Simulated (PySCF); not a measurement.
# RbSb (triplet): changing the method

Aim: see what other levels and later steps give for RbSb (triplet).

Computed with PySCF 2.14.0. Level: each script names its method and basis.

5 further runs of the same task are left out: 1 for a known fault of the program, 4 that didn't finish.

## 1. Where the work starts

RbSb (triplet): 2 atoms, charge 0, spin multiplicity 3.

No contacts short enough for the rule that draws bonds.

## 2. The run that the others are compared with

input.py reads:

```python
from pyscf import gto, scf, mp

mol = gto.M(
    atom='Rb 0 0 0; Sb 0 0 3.939',
    basis='def2-svpd',
    ecp={'Rb': 'def2-svpd', 'Sb': 'def2-svpd'},
    charge=0,
    spin=2,
    verbose=4,
)
mf = scf.UHF(mol)
mf.kernel()
mp.MP2(mf, frozen=4).kernel()
mf.dip_moment()
print('orbital energies (hartree):', [e[max(0, n-3):n+3].round(4) for e, n in zip(mf.mo_energy, mol.nelec)])
```

Run with:

```bash
$ python input.py
```

Standard output:

```text
PySCF version 2.14.0

[INPUT] verbose = 4
[INPUT] num. atoms = 2
[INPUT] num. electrons = 32
[INPUT] charge = 0
[INPUT] spin (= nelec alpha-beta = 2S) = 2
[INPUT] symmetry False subgroup None
[INPUT] Mole.unit = angstrom
[INPUT] Symbol           X                Y                Z      unit          X                Y                Z       unit  Magmom
[INPUT]  1 Rb     0.000000000000   0.000000000000   0.000000000000 AA    0.000000000000   0.000000000000   0.000000000000 Bohr   0.0
[INPUT]  2 Sb     0.000000000000   0.000000000000   3.939000000000 AA    0.000000000000   0.000000000000   7.443631204662 Bohr   0.0

nuclear repulsion = 27.8090080376847
number of shells = 23
number of NR pGTOs = 105
number of NR cGTOs = 59
basis = def2-svpd
ecp = {'Rb': 'def2-svpd', 'Sb': 'def2-svpd'}

******** <class 'pyscf.scf.uhf.UHF'> ********
method = UHF
initial guess = minao
damping factor = 0
level_shift factor = 0
DIIS = <class 'pyscf.scf.diis.CDIIS'>
diis_start_cycle = 1
diis_space = 8
diis_damp = 0
SCF conv_tol = 1e-09
SCF conv_tol_grad = None
SCF max_cycles = 50
direct_scf = True
direct_scf_tol = 1e-13
number electrons alpha = 17  beta = 15
Set gradient conv threshold to 3.16228e-05
init E= -233.953964358885
[... the frontier-level lines of each cycle are left out ...]

cycle= 1 E= -262.399020824831  delta_E= -28.4  |g|= 1.17  |ddm|= 6.73
cycle= 2 E= -262.56566876465  delta_E= -0.167  |g|= 0.636  |ddm|=  3.7
cycle= 3 E= -263.032020945202  delta_E= -0.466  |g|=  0.2  |ddm|= 1.69
cycle= 4 E= -263.075569911271  delta_E= -0.0435  |g|= 0.0499  |ddm|= 0.536
cycle= 5 E= -263.080046042269  delta_E= -0.00448  |g|= 0.0101  |ddm|= 0.265
cycle= 6 E= -263.080377910933  delta_E= -0.000332  |g|= 0.00481  |ddm|= 0.0554
cycle= 7 E= -263.080567712743  delta_E= -0.00019  |g|= 0.00413  |ddm|= 0.0395
cycle= 8 E= -263.080779846236  delta_E= -0.000212  |g|= 0.00367  |ddm|= 0.048
cycle= 9 E= -263.08126945817  delta_E= -0.00049  |g|= 0.00248  |ddm|= 0.145
cycle= 10 E= -263.081526335292  delta_E= -0.000257  |g|= 0.00218  |ddm|= 0.131
cycle= 11 E= -263.081553813594  delta_E= -2.75e-05  |g|= 0.00118  |ddm|= 0.0177
cycle= 12 E= -263.081640062424  delta_E= -8.62e-05  |g|= 0.00153  |ddm|= 0.106
cycle= 13 E= -263.081651091049  delta_E= -1.1e-05  |g|= 0.000315  |ddm|= 0.0169
cycle= 14 E= -263.081657258489  delta_E= -6.17e-06  |g|= 0.000437  |ddm|= 0.0376
cycle= 15 E= -263.081657936545  delta_E= -6.78e-07  |g|= 4.18e-05  |ddm|= 0.00427
cycle= 16 E= -263.081657976728  delta_E= -4.02e-08  |g|= 2.83e-05  |ddm|= 0.00285
cycle= 17 E= -263.081657979445  delta_E= -2.72e-09  |g|= 7.65e-06  |ddm|= 0.000431
cycle= 18 E= -263.081657979884  delta_E= -4.39e-10  |g|= 1.86e-06  |ddm|= 0.000168
Extra cycle  E= -263.081657979894  delta_E= -1.09e-11  |g|= 1.21e-06  |ddm|= 8.49e-06
converged SCF energy = -263.081657979894  <S^2> = 2.2983744  2S+1 = 3.1927258

******** <class 'pyscf.mp.ump2.UMP2'> ********
nocc = (np.int64(13), np.int64(11)), nmo = (55, 55)
frozen orbitals 4
E(UMP2) = -263.219146861253  E_corr = -0.13748888135828
E(SCS-UMP2) = -263.211074605207  E_corr = -0.129416625312295
E_corr(same-spin) = -0.0410423449818938
E_corr(oppo-spin) = -0.0964465363763862
Dipole moment(X, Y, Z, Debye):  0.00000,  0.00000, -9.18233
orbital energies (hartree): [array([-0.2697, -0.2697, -0.2506, -0.0062,  0.0077,  0.0077]), array([-0.8198, -0.4732, -0.1525, -0.0102,  0.0054,  0.0054])]
```

It took 2.5 s on 1 thread, shared host.

Base result: E(SCF) = -263.081658 Eh, E(MP2) − E(SCF) = -0.13749 Eh, ⟨S²⟩ = 2.298, μ = 9.18 D (of the SCF density).

The bond length is a typed value, not an optimised one. The triplet is typed in the script; nothing here shows that it is the ground state.

[end of part 1 of 3]
